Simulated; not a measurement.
**BeCdCu3: what a guessed cell relaxes into**

The task: take a trial cell of BeCdCu3 to zero force and stress.

Method: DFT PBE, scalar-relativistic, plane waves, PAW.

1 further run of the same task is left out (it didn't finish).

### 1 The system as given

The structure is hexagonal, space group P6/mmm (No. 191). The conventional cell has a = 4.542 Å, b = 4.542 Å, c = 3.985 Å, α = 90.00°, β = 90.00°, γ = 120.00°. Be (site symmetry 6/mmm) has 2 Cd at 1.99 Å as nearest neighbours. Cd (site symmetry 6/mmm) is surrounded by 2 Be at 1.99 Å and 6 Cu at 2.27 Å. Cu (site symmetry mmm) is surrounded by 4 Cu at 2.27 Å and 2 Cd at 2.27 Å.

Coordinates:

```cif
data_structure
_symmetry_space_group_name_H-M 'P 1'
_symmetry_Int_Tables_number 1
_cell_length_a 4.5418
_cell_length_b 4.5418
_cell_length_c 3.9848
_cell_angle_alpha 90.000
_cell_angle_beta 90.000
_cell_angle_gamma 120.000
_cell_volume 71.19
loop_
_atom_site_label
_atom_site_type_symbol
_atom_site_fract_x
_atom_site_fract_y
_atom_site_fract_z
_atom_site_occupancy
Be1 Be 0.00000 0.00000 0.00000 1
Cd1 Cd 0.00000 0.00000 0.50000 1
Cu1 Cu 0.50000 0.00000 0.50000 1
Cu2 Cu 0.00000 0.50000 0.50000 1
Cu3 Cu 0.50000 0.50000 0.50000 1
```

A structure generator made this guess: random cell by space group and Wyckoff sites (P6/mmm, No. 191). The dimensions are guesses.

### 2 Probe: one point on a coarse mesh

The input, input.yaml:

```yaml
crystal:
  lattice:
    - [4.54178886, 0.0, 0.0]
    - [-2.27089443, 3.93330453, 0.0]
    - [0.0, 0.0, 3.98481229]
  atoms:
    - { symbol: Be, position: [0.0, 0.0, 0.0] }
    - { symbol: Cd, position: [0.0, 0.0, 0.5] }
    - { symbol: Cu, position: [0.5, 0.0, 0.5] }
    - { symbol: Cu, position: [0.0, 0.5, 0.5] }
    - { symbol: Cu, position: [0.5, 0.5, 0.5] }
basis:
  ecutwfc: 420
kpoints:
  mp_grid: { grid: [6, 6, 4] }
hamiltonian:
  xc: pbe
scf:
  occupations: { method: gaussian, width: 0.1 }
  lower_state_search: "off"
output:
  forces: true
  stress: true
  eigenvalues: true
```

Command:

```bash
$ dft run input.yaml --threads 1 --pin off --max-ram 2560MiB --backend cpu --events-out ev --progress --plain --runs-dir out
```

Log, shortened:

```text
[...]
SCF converged after 8 iterations
Free energy (F): -28215.029937 eV
[...]
E sigma→0 (E₀):  -28215.025409 eV
Entropy (-TS):   -0.009055 eV (-1.811 meV/atom)
Fermi energy:    13.335987 eV
[...]
--- Forces (eV/Å), atoms counted from 1 ---
  atom   1  Be     0.00000000     0.00000000     0.00000000
  atom   2  Cd     0.00000000    -0.00000000     0.00000000
  atom   3  Cu     0.00000000     0.00000000    -0.00000000
  atom   4  Cu     0.00000000     0.00000000     0.00000000
  atom   5  Cu     0.00000000    -0.00000000    -0.00000000
[...]
--- Stress (GPa, compression-positive) ---
       57.788799       0.000000       0.000000
        0.000000      57.788799       0.000000
        0.000000       0.000000      32.918795
  P = ⅓ Tr σ = 49.4988 GPa (494.988 kbar)
--- Band table (eV; the first three rows and the last of 21) ---
[...]
```

Wall time 5.1 s (1 thread of Arm Neoverse V1, shared host); peak memory 0.37 GiB.

The probe gives pressure 49.5 GPa, largest force 0.00 eV/Å, gap on this mesh none (metal). A guess like this is first relaxed loosely on the coarse mesh.

### 3 Rough relaxation on the coarse mesh

Edit input.yaml of step 2 so:

```diff
@@ -24 +24,6 @@
   eigenvalues: true
+relax:
+  adjacent_minimum: "off"
+  f_tol: 0.04
+  max_steps: 70
+  cell: { stress_tol: 0.4 }
```

Command:

```bash
$ dft run input.yaml --threads 1 --pin off --max-ram 2560MiB --backend cpu --events-out ev --progress --plain --runs-dir out
```

Log:

```text
Warning: RAYON_NUM_THREADS=1 ignored (pool sized by the plan → 1); use --threads N
Engine: dft, aarch64-unknown-linux-gnu
Pseudopotentials: kind: paw
Pseudopotential: Be, paw, valence charge 2, recommended cutoff 420 eV (normal), Be.paw
Pseudopotential: Cd, paw, valence charge 20, recommended cutoff 420 eV (normal), Cd.paw
Pseudopotential: Cu, paw, valence charge 19, recommended cutoff 420 eV (normal), Cu.paw
Functional definition: PBE
  parameter kappa = 0.804
  parameter beta = 0.06672455060314922
  exchange = pbe_x(kappa = kappa, mu = beta*pi^2/3)
  correlation = pbe_c(beta = beta)
Crystal: 5 atoms, lattice volume = 71.186 Å³
Basis set: ecut = 420 eV, 1387 PW (Γ), exchange–correlation on 64×64×54 points (8 copies of the dense FFT grid, shifted against one another)
Bands: 48, of which v1, the nominal top of the filled ones, is band 40 counted from 1 (39 counted from 0)
Symmetry: 24 space group operations
Space group: P6/mmm (ITA 191), of the structure as read, at distance tolerance 4.1e-5 Å
k-points: 21 of 144
Non-local potential: Be, projectors of the file, l = 0: 2, l = 1: 2, l = 2: 1
Non-local potential: Cd, projectors of the file, l = 0: 3, l = 1: 2, l = 2: 2, l = 3: 1
Non-local potential: Cu, projectors of the file, l = 0: 3, l = 1: 2, l = 2: 3, l = 3: 1
PAW form: soft (Blöchl's): semilocal exchange-correlation on the pseudo side does not see the compensation charge
PAW one-centre angular grid: Be, 110 points (default); XC on 64 Gauss nodes
PAW one-centre angular grid: Cd, 590 points (default); XC on 64 Gauss nodes
PAW one-centre angular grid: Cu, 590 points (default); XC on 64 Gauss nodes
Initial density: superposition of atomic densities (neutral atoms: chi_scale 0, normalization atom), corrected by the library's trained network
Initial wavefunctions: pseudopotential atomic-orbital guess
Functional: x = pbe(κ = 0.804, μ = 0.2195149727645171), c = pbe(β = 0.06672455060314922)
SCF iter   1: F=—  HF=-28215.037054 eV  |F-HF|=—  |Δ(HF+E_count)|=         —  Δρ=5.48e-3  dr2=1.64e-2  ethr=1.77e-3  ⟨swp⟩=6.0  Hψ=3872  notcnv=0  defer=12
preconditioner: auto → LDOS  [metal: Δε(μ)=0.095 eV  Ē_g=10.467 eV  σ=0.100 eV  W_gap=0.50  n_scr=26 (ndim 8)  ℏωp=30.2 eV  f_vac=0.125  D(μ)=1.86/eV (n_scr^D=8)  β→1.0]
SCF iter   2: F=—  HF=-28215.037686 eV  |F-HF|=—  |Δ(HF+E_count)|=   6.32e-4  Δρ=9.19e-3  dr2=3.63e-2  ethr=2.08e-5  ⟨swp⟩=2.0  Hψ=2126  notcnv=0  defer=45
SCF iter   3: F=—  HF=-28215.031437 eV  |F-HF|=—  |Δ(HF+E_count)|=   6.25e-3  Δρ=3.64e-3  dr2=5.20e-3  ethr=2.08e-5  ⟨swp⟩=2.1  Hψ=1882  notcnv=0  defer=45
SCF iter   4: F=—  HF=-28215.029998 eV  |F-HF|=—  |Δ(HF+E_count)|=   1.44e-3  Δρ=1.06e-3  dr2=6.31e-4  ethr=6.58e-6  ⟨swp⟩=2.2  Hψ=1499  notcnv=0  defer=45
SCF iter   5: F=—  HF=-28215.029870 eV  |F-HF|=—  |Δ(HF+E_count)|=   1.28e-4  Δρ=4.75e-4  dr2=1.23e-4  ethr=7.99e-7  ⟨swp⟩=2.0  Hψ=1600  notcnv=0  defer=45
SCF iter   6: F=—  HF=-28215.029844 eV  |F-HF|=—  |Δ(HF+E_count)|=   2.58e-5  Δρ=8.37e-5  dr2=3.18e-6  ethr=1.56e-7  ⟨swp⟩=2.1  Hψ=1448  notcnv=0  defer=45
SCF iter   7: F=—  HF=-28215.029937 eV  |F-HF|=—  |Δ(HF+E_count)|=   9.23e-5  Δρ=1.03e-5  dr2=9.01e-8  ethr=1.27e-10  ⟨swp⟩=8.1  Hψ=5180  notcnv=0
SCF iter   8: F=-28215.029937 eV  HF=-28215.029937 eV  |F-HF|=3.64e-10  |Δ(HF+E_count)|=   1.75e-9  Δρ=1.04e-6  dr2=6.24e-10  ethr=1.14e-10  ⟨swp⟩=2.5  Hψ=3271  notcnv=0
SCF 1 converged in 8 iterations: F = -28215.029937 eV  dr2 = 6.24e-10
relax step   1: F+E_penalty+E_count = -28215.02993653 eV  Δ(F+E_penalty+E_count) = +0.000e0 eV  max|allowed force component| = 1.950e-28 eV/Å  Δτ_max = 0.0000 Å  P = +49.499 GPa  Ω = 71.186 Å³  (8 SCF iters, dr2 threshold 1.00e-7 eV, accepted)
Crystal: 5 atoms, lattice volume = 81.400 Å³
Basis set: ecut = 420 eV, 1591 PW (Γ), exchange–correlation on 64×64×54 points (8 copies of the dense FFT grid, shifted against one another)
Initial density: handed on by an earlier stage of this run
Initial wavefunctions: those handed on with the density
iter 1 solved again at ethr=9.42e-4 eV; its pass at ethr=3.10e-3 eV (dr2=7.44e-1 eV) is discarded
SCF iter   1: F=—  HF=-28217.378774 eV  |F-HF|=—  |Δ(HF+E_count)|=         —  Δρ=3.31e-2  dr2=7.47e-1  ethr=9.42e-4  ⟨swp⟩=1.5  Hψ=4913  notcnv=0
preconditioner: auto → LDOS  [insulator: Δε(μ)=0.099 eV  Ē_g=9.897 eV  σ=0.100 eV  W_gap=0.51  n_scr=26 (ndim 8)  ℏωp=28.2 eV  f_vac=0.164  D(μ)=1.06/eV (n_scr^D=8)  ε∞_Penn≈9.1  β→1.0]
SCF iter   2: F=—  HF=-28217.898321 eV  |F-HF|=—  |Δ(HF+E_count)|=   5.20e-1  Δρ=8.73e-2  dr2=3.70e0  ethr=9.42e-4  ⟨swp⟩=3.1  Hψ=2267  notcnv=0  recentre
SCF iter   3: F=—  HF=-28217.257888 eV  |F-HF|=—  |Δ(HF+E_count)|=   6.40e-1  Δρ=1.51e-2  dr2=1.45e-1  ethr=9.42e-4  ⟨swp⟩=2.6  Hψ=2129  notcnv=0  defer=54
SCF iter   4: F=—  HF=-28217.229827 eV  |F-HF|=—  |Δ(HF+E_count)|=   2.81e-2  Δρ=1.21e-3  dr2=1.78e-3  ethr=1.83e-4  ⟨swp⟩=2.0  Hψ=1566  notcnv=0  defer=54
SCF iter   5: F=—  HF=-28217.229884 eV  |F-HF|=—  |Δ(HF+E_count)|=   5.71e-5  Δρ=1.23e-3  dr2=7.18e-4  ethr=2.25e-6  ⟨swp⟩=2.0  Hψ=1442  notcnv=0  defer=54
SCF iter   6: F=—  HF=-28217.229866 eV  |F-HF|=—  |Δ(HF+E_count)|=   1.82e-5  Δρ=4.58e-4  dr2=1.04e-4  ethr=9.09e-7  ⟨swp⟩=1.1  Hψ=956  notcnv=0  defer=54
SCF iter   7: F=—  HF=-28217.229948 eV  |F-HF|=—  |Δ(HF+E_count)|=   8.17e-5  Δρ=8.08e-5  dr2=3.94e-6  ethr=1.31e-7  ⟨swp⟩=2.2  Hψ=1192  notcnv=0  defer=54
SCF iter   8: F=-28217.229947 eV  HF=-28217.229947 eV  |F-HF|=1.20e-10  |Δ(HF+E_count)|=   2.23e-7  Δρ=7.47e-6  dr2=3.45e-8  ethr=6.33e-10  ⟨swp⟩=7.9  Hψ=4820  notcnv=0
SCF 2 converged in 8 iterations: F = -28217.229947 eV  dr2 = 3.45e-8
relax step   2: F+E_penalty+E_count = -28217.22994736 eV  Δ(F+E_penalty+E_count) = -2.200e0 eV  max|allowed force component| = 1.027e-28 eV/Å  Δτ_max = 0.0000 Å  P = +23.079 GPa  Ω = 81.400 Å³  energy of the carried Pulay correction = -5.527e-3 eV  (8 SCF iters, dr2 threshold 5.00e-7 eV, accepted)
Crystal: 5 atoms, lattice volume = 91.433 Å³
Basis set: ecut = 420 eV, 1773 PW (Γ), exchange–correlation on 64×64×54 points (8 copies of the dense FFT grid, shifted against one another)
iter 1 solved again at ethr=8.01e-4 eV; its pass at ethr=3.10e-3 eV (dr2=6.33e-1 eV) is discarded
SCF iter   1: F=—  HF=-28218.281518 eV  |F-HF|=—  |Δ(HF+E_count)|=         —  Δρ=2.89e-2  dr2=6.36e-1  ethr=8.01e-4  ⟨swp⟩=1.3  Hψ=5055  notcnv=0
preconditioner: auto → LDOS  [insulator: Δε(μ)=0.142 eV  Ē_g=9.154 eV  σ=0.100 eV  W_gap=0.67  n_scr=26 (ndim 8)  ℏωp=26.6 eV  f_vac=0.187  D(μ)=1.49/eV (n_scr^D=8)  ε∞_Penn≈9.5  β→1.0]
SCF iter   2: F=—  HF=-28218.719946 eV  |F-HF|=—  |Δ(HF+E_count)|=   4.38e-1  Δρ=7.64e-2  dr2=3.14e0  ethr=8.01e-4  ⟨swp⟩=3.0  Hψ=2254  notcnv=0  recentre
SCF iter   3: F=—  HF=-28218.187364 eV  |F-HF|=—  |Δ(HF+E_count)|=   5.33e-1  Δρ=1.49e-2  dr2=1.54e-1  ethr=8.01e-4  ⟨swp⟩=2.9  Hψ=2142  notcnv=0  defer=53
SCF iter   4: F=—  HF=-28218.159130 eV  |F-HF|=—  |Δ(HF+E_count)|=   2.82e-2  Δρ=1.34e-3  dr2=2.46e-3  ethr=1.95e-4  ⟨swp⟩=2.1  Hψ=1501  notcnv=0  defer=55
SCF iter   5: F=—  HF=-28218.159081 eV  |F-HF|=—  |Δ(HF+E_count)|=   4.93e-5  Δρ=9.83e-4  dr2=5.46e-4  ethr=3.11e-6  ⟨swp⟩=2.0  Hψ=1438  notcnv=0  defer=55
SCF iter   6: F=—  HF=-28218.159095 eV  |F-HF|=—  |Δ(HF+E_count)|=   1.36e-5  Δρ=1.96e-4  dr2=2.88e-5  ethr=6.91e-7  ⟨swp⟩=2.3  Hψ=1202  notcnv=0  defer=55
SCF iter   7: F=—  HF=-28218.158979 eV  |F-HF|=—  |Δ(HF+E_count)|=   1.16e-4  Δρ=3.40e-5  dr2=1.14e-6  ethr=3.65e-8  ⟨swp⟩=2.0  Hψ=1312  notcnv=0  defer=55
SCF iter   8: F=-28218.158979 eV  HF=-28218.158979 eV  |F-HF|=1.35e-8  |Δ(HF+E_count)|=   8.99e-8  Δρ=5.93e-6  dr2=2.58e-8  ethr=6.33e-10  ⟨swp⟩=8.9  Hψ=4443  notcnv=0
SCF 3 converged in 8 iterations: F = -28218.158979 eV  dr2 = 2.58e-8
relax step   3: F+E_penalty+E_count = -28218.15897871 eV  Δ(F+E_penalty+E_count) = -9.290e-1 eV  max|allowed force component| = 2.083e-29 eV/Å  Δτ_max = 0.0000 Å  P = +8.511 GPa  Ω = 91.433 Å³  energy of the carried Pulay correction = -1.024e-2 eV  (8 SCF iters, dr2 threshold 5.00e-7 eV, accepted)
[... 13 lines left out ...]
relax step   4: F+E_penalty+E_count = -28218.33095580 eV  Δ(F+E_penalty+E_count) = -1.720e-1 eV  max|allowed force component| = 3.892e-29 eV/Å  Δτ_max = 0.0000 Å  P = -3.022 GPa  Ω = 102.950 Å³  energy of the carried Pulay correction = -1.500e-2 eV  (8 SCF iters, dr2 threshold 5.00e-7 eV, accepted)
[... 12 lines left out ...]
relax step   5: F+E_penalty+E_count = -28218.36368330 eV  Δ(F+E_penalty+E_count) = -3.273e-2 eV  max|allowed force component| = 1.348e-29 eV/Å  Δτ_max = 0.0000 Å  P = +0.034 GPa  Ω = 99.585 Å³  energy of the carried Pulay correction = -1.370e-2 eV  (7 SCF iters, dr2 threshold 5.00e-7 eV, accepted)
[... 14 lines left out ...]
relax step   6: F+E_penalty+E_count = -28218.48033130 eV  Δ(F+E_penalty+E_count) = -1.166e-1 eV  max|allowed force component| = 1.388e-29 eV/Å  Δτ_max = 0.0000 Å  P = +2.572 GPa  Ω = 99.585 Å³  stress off target by 3.25e0 GPa  SCF on the basis re-selected at this cell (its energy is not comparable with the rows above)  (9 SCF iters)
[... 13 lines left out ...]
relax step   7: F+E_penalty+E_count = -28218.51395117 eV  Δ(F+E_penalty+E_count) = -3.362e-2 eV  max|allowed force component| = 5.049e-29 eV/Å  Δτ_max = 0.0000 Å  P = +1.030 GPa  Ω = 102.443 Å³  energy of the carried Pulay correction = -1.194e-3 eV  (7 SCF iters, dr2 threshold 5.00e-7 eV, accepted)
[... 12 lines left out ...]
relax step   8: F+E_penalty+E_count = -28218.52302967 eV  Δ(F+E_penalty+E_count) = -9.079e-3 eV  max|allowed force component| = 8.608e-30 eV/Å  Δτ_max = 0.0000 Å  P = +0.049 GPa  Ω = 104.714 Å³  energy of the carried Pulay correction = -2.293e-3 eV  (7 SCF iters, dr2 threshold 5.00e-7 eV, accepted)
iter 1 solved again at ethr=1.80e-6 eV; its pass at ethr=3.10e-3 eV (dr2=1.43e-3 eV) is discarded
SCF iter   1: F=—  HF=-28218.509166 eV  |F-HF|=—  |Δ(HF+E_count)|=         —  Δρ=7.00e-4  dr2=3.95e-5  ethr=1.80e-6  ⟨swp⟩=2.6  Hψ=5624  notcnv=0
preconditioner: auto → LDOS  [metal: Δε(μ)=0.086 eV  Ē_g=8.162 eV  σ=0.100 eV  W_gap=0.40  n_scr=26 (ndim 8)  ℏωp=24.9 eV  f_vac=0.215  D(μ)=2.04/eV (n_scr^D=8)  β→1.0]
SCF iter   2: F=—  HF=-28218.524667 eV  |F-HF|=—  |Δ(HF+E_count)|=   1.55e-2  Δρ=2.78e-4  dr2=6.21e-5  ethr=4.99e-8  ⟨swp⟩=2.9  Hψ=1704  notcnv=0
SCF iter   3: F=—  HF=-28218.524658 eV  |F-HF|=—  |Δ(HF+E_count)|=   8.26e-6  Δρ=2.15e-4  dr2=2.75e-5  ethr=4.99e-8  ⟨swp⟩=2.0  Hψ=1699  notcnv=0
SCF iter   4: F=—  HF=-28218.524652 eV  |F-HF|=—  |Δ(HF+E_count)|=   6.41e-6  Δρ=2.67e-5  dr2=1.91e-6  ethr=3.48e-8  ⟨swp⟩=2.0  Hψ=1342  notcnv=0
SCF iter   5: F=—  HF=-28218.524651 eV  |F-HF|=—  |Δ(HF+E_count)|=   1.39e-6  Δρ=2.59e-5  dr2=4.89e-7  ethr=2.42e-9  ⟨swp⟩=2.0  Hψ=1489  notcnv=0
SCF iter   6: F=—  HF=-28218.524651 eV  |F-HF|=—  |Δ(HF+E_count)|=   5.51e-8  Δρ=9.46e-6  dr2=6.35e-8  ethr=6.19e-10  ⟨swp⟩=2.0  Hψ=1678  notcnv=0
SCF iter   7: F=—  HF=-28218.524651 eV  |F-HF|=—  |Δ(HF+E_count)|=   5.86e-9  Δρ=2.41e-6  dr2=4.92e-9  ethr=8.04e-11  ⟨swp⟩=2.6  Hψ=1594  notcnv=0
SCF iter   8: F=-28218.524651 eV  HF=-28218.524651 eV  |F-HF|=1.46e-11  |Δ(HF+E_count)|=   1.95e-9  Δρ=1.80e-7  dr2=3.68e-11  ethr=4.05e-12  ⟨swp⟩=4.0  Hψ=3099  notcnv=0
SCF 9 converged in 8 iterations: F = -28218.524651 eV  dr2 = 3.68e-11
relax step   9: F+E_penalty+E_count = -28218.52465052 eV  Δ(F+E_penalty+E_count) = -1.621e-3 eV  max|allowed force component| = 1.767e-29 eV/Å  Δτ_max = 0.0000 Å  P = +0.006 GPa  Ω = 104.714 Å³  stress off target by 2.79e-1 GPa  SCF on the basis re-selected at this cell (its energy is not comparable with the rows above)  (8 SCF iters)
basis re-selected at this cell: Δ(F+E_penalty+E_count) = -1.621e-3 eV, ΔP = -0.043 GPa vs the last step (what re-selecting the basis moved, of the pressure what is left beyond the Pulay correction that the steps carried, after the strain that the cell walked since its last selection, with what the two solves' SCF thresholds leave and, on support functions, any second-order correction that the steps lacked; it is no measure of the basis error at this ecutwfc). This SCF's stress stands 2.79e-1 GPa from its target on what of the cell is left free (relax.cell.stress_tol is 4.00e-1 GPa) and its largest allowed force component is 1.77e-29 eV/Å (relax.f_tol is 4.00e-2 eV/Å): within both
SCF converged after 8 iterations
Free energy (F): -28218.524651 eV
Harris-Foulkes:  -28218.524651 eV  (|F-HF|=1.46e-11)
Internal energy: -28218.514403 eV  (E = F + TS)
E sigma→0 (E₀):  -28218.519527 eV
Entropy (-TS):   -0.010247 eV (-2.049 meV/atom)
Fermi energy:    7.788772 eV
--- Per-component energies (eV) ---
  E_band       = -2088.681372
  E_kinetic    = 1417.789257
  E_local      = -22909.631343  (includes V_loc(G=0)·N_el)
  E_nonlocal   = 1219.087482
  E_hartree    = 10339.972584
  E_xc         = -459.071128
  E_vxc        = -580.946476  (∫ρ·V_xc dr)
  E_paw        = -9140.494163  (= ΣΔE_a)
  E_vpaw       = -1914.925489  (= ΣTr[D̂ρ^β])
  E_aug_tail   = 0.000843  (compensation charges beyond the density's cutoff)
  E_ewald      = -8686.167935
  E_smearing   = -0.010247  (= −TS)
  E_closure    = -0.000000  (closes the sum)
  Σ components = -28218.524651   (vs F -28218.524651, Δ=0.00e0)
--- Forces (eV/Å), atoms counted from 1 ---
  atom   1  Be     0.00000000     0.00000000     0.00000000
  atom   2  Cd     0.00000000     0.00000000     0.00000000
  atom   3  Cu     0.00000000     0.00000000     0.00000000
  atom   4  Cu     0.00000000    -0.00000000     0.00000000
  atom   5  Cu     0.00000000     0.00000000     0.00000000
  max |Σ_I F_I| component: 3.79e-29 eV/Å
--- Stress (GPa, compression-positive) ---
       -0.130939       0.000000       0.000000
        0.000000      -0.130939       0.000000
       -0.000000       0.000000       0.278815
  P = ⅓ Tr σ = 0.0056 GPa (0.056 kbar)
--- Band table (eV; the first three rows and the last of 21) ---
  k-point 0: bands = ["-104.3783", "-104.3713", "-104.3713", "-95.3637", "-61.8797", "-61.8647", "-61.8647", "-61.8288", "-61.8060", "-61.8060", "-61.6028", "-61.5954", "-61.5954", "-56.4374", "-56.3643", "-56.3643", "-1.7245", "-1.4845", "-1.4845", "-1.2143", "-1.2143", "0.2709", "3.7064", "4.5971", "4.5971", "4.8599", "5.1459", "5.3171", "5.3171", "5.8296", "5.8296", "5.9230", "5.9960", "5.9960", "6.1059", "6.1059", "6.4833", "6.9161", "7.3446", "7.3446", "8.8649", "8.9363", "11.6582", "11.6582", "11.7624", "12.7403", "12.9246", "12.9246"]
  k-point 1: bands = ["-104.3783", "-104.3713", "-104.3713", "-95.3637", "-61.8797", "-61.8647", "-61.8647", "-61.8288", "-61.8060", "-61.8060", "-61.6028", "-61.5954", "-61.5954", "-56.4373", "-56.3643", "-56.3643", "-1.7278", "-1.4826", "-1.4826", "-1.2378", "-1.2378", "0.5085", "3.7193", "4.5998", "4.5998", "4.8232", "4.8344", "5.2814", "5.2814", "5.7845", "5.8527", "5.8527", "5.9213", "6.0130", "6.0130", "6.1044", "6.1044", "6.4833", "7.7795", "7.7795", "9.0105", "9.8635", "11.7923", "11.8918", "11.8918", "11.9295", "11.9295", "13.6819"]
  k-point 2: bands = ["-104.3783", "-104.3713", "-104.3713", "-95.3637", "-61.8797", "-61.8647", "-61.8647", "-61.8288", "-61.8060", "-61.8060", "-61.6028", "-61.5954", "-61.5954", "-56.4372", "-56.3643", "-56.3643", "-1.7314", "-1.4808", "-1.4808", "-1.2610", "-1.2610", "0.8211", "3.7402", "4.0612", "4.6025", "4.6025", "4.8098", "5.2520", "5.2520", "5.5549", "5.8712", "5.8712", "5.9195", "6.0356", "6.0356", "6.1031", "6.1031", "6.4833", "8.3996", "8.3996", "9.1662", "10.4409", "10.8369", "10.8369", "11.0323", "12.5193", "12.5193", "13.4656"]
  k-point 20: bands = ["-104.3748", "-104.3748", "-104.3713", "-95.3637", "-61.8564", "-61.8548", "-61.8548", "-61.8347", "-61.8347", "-61.8136", "-61.5991", "-61.5991", "-61.5954", "-56.4372", "-56.3651", "-56.3651", "-1.6253", "-1.3410", "-1.3410", "-1.2459", "-1.2459", "2.5282", "3.8475", "3.8475", "4.1256", "4.6936", "4.8053", "4.8053", "5.2092", "5.2092", "5.6288", "5.6288", "5.7296", "5.7296", "5.8905", "5.9779", "5.9810", "5.9810", "6.0930", "6.3714", "8.5237", "8.5237", "12.9932", "12.9932", "13.1300", "14.0212", "14.0212", "15.2052"]
--- Relaxed structure (7 steps of the walk, 7 accepted, 2 SCFs on fresh bases) ---
  F+E_penalty+E_count = -28218.52465052 eV   max|allowed force component| = 1.767e-29 eV/Å   (the final SCF, on the basis selected at the relaxed cell)
  cell:  # Å, volume = 104.7137 Å³
    - [5.10688011639279, 8.442348785791955e-34, -2.814116261930649e-34]
    - [-2.553440058196395, 4.422687914877788, 1.4070581309653246e-34]
    - [7.407031951726166e-34, 0.0, 4.636191427800114]
  atoms:
    - { symbol: Be, position: [-1.1984523052692567e-33, 6.732643386415233e-36, 2.212059104386586e-36] }
    - { symbol: Cd, position: [5.420457122481849e-34, -2.7440622287056033e-35, 0.5] }
    - { symbol: Cu, position: [0.5, 2.0503959404082767e-35, 0.5] }
    - { symbol: Cu, position: [-7.252012758190683e-35, 0.5, 0.5] }
    - { symbol: Cu, position: [0.5, 0.5, 0.5] }
```

It took 55 s on 1 thread of Arm Neoverse V1, shared host; peak memory 0.42 GiB.

The steps of the relaxation:

```
step  energy from step 1 (eV/cell)  largest force component (eV/Å)  pressure (GPa)  volume (Å³)
   1                        0.0000                          0.0000           49.50        71.19
   2                       -2.2000                          0.0000           23.08        81.40
   3                       -3.1290                          0.0000            8.51        91.43
   4                       -3.3010                          0.0000           -3.02       102.95
   5                       -3.3337                          0.0000            0.03        99.59
   6                       -3.4504                          0.0000            2.57        99.59
   7                       -3.4840                          0.0000            1.03       102.44
   8                       -3.4931                          0.0000            0.05       104.71
   9                       -3.4947                          0.0000            0.01       104.71
```

Step 1 is the start. Steps 6, 9 each repeat the geometry before them on a plane-wave basis chosen anew, so the energy can jump there without any move.

|  | before | after | change |
| --- | --- | --- | --- |
| a (Å) | 4.542 | 5.107 | +12.4 % |
| b (Å) | 4.542 | 5.107 | +12.4 % |
| c (Å) | 3.985 | 4.636 | +16.3 % |
| volume (Å³/atom) | 14.24 | 20.94 | +47.1 % |
| shortest distance (Å) | 1.992 | 2.318 | +16.3 % |
| space group (0.01 Å) | P6/mmm | P6/mmm | same |

The run keeps the 24 symmetry operations of the start, so it could not have lowered the symmetry.

(Part 1 of 2 ends here.)
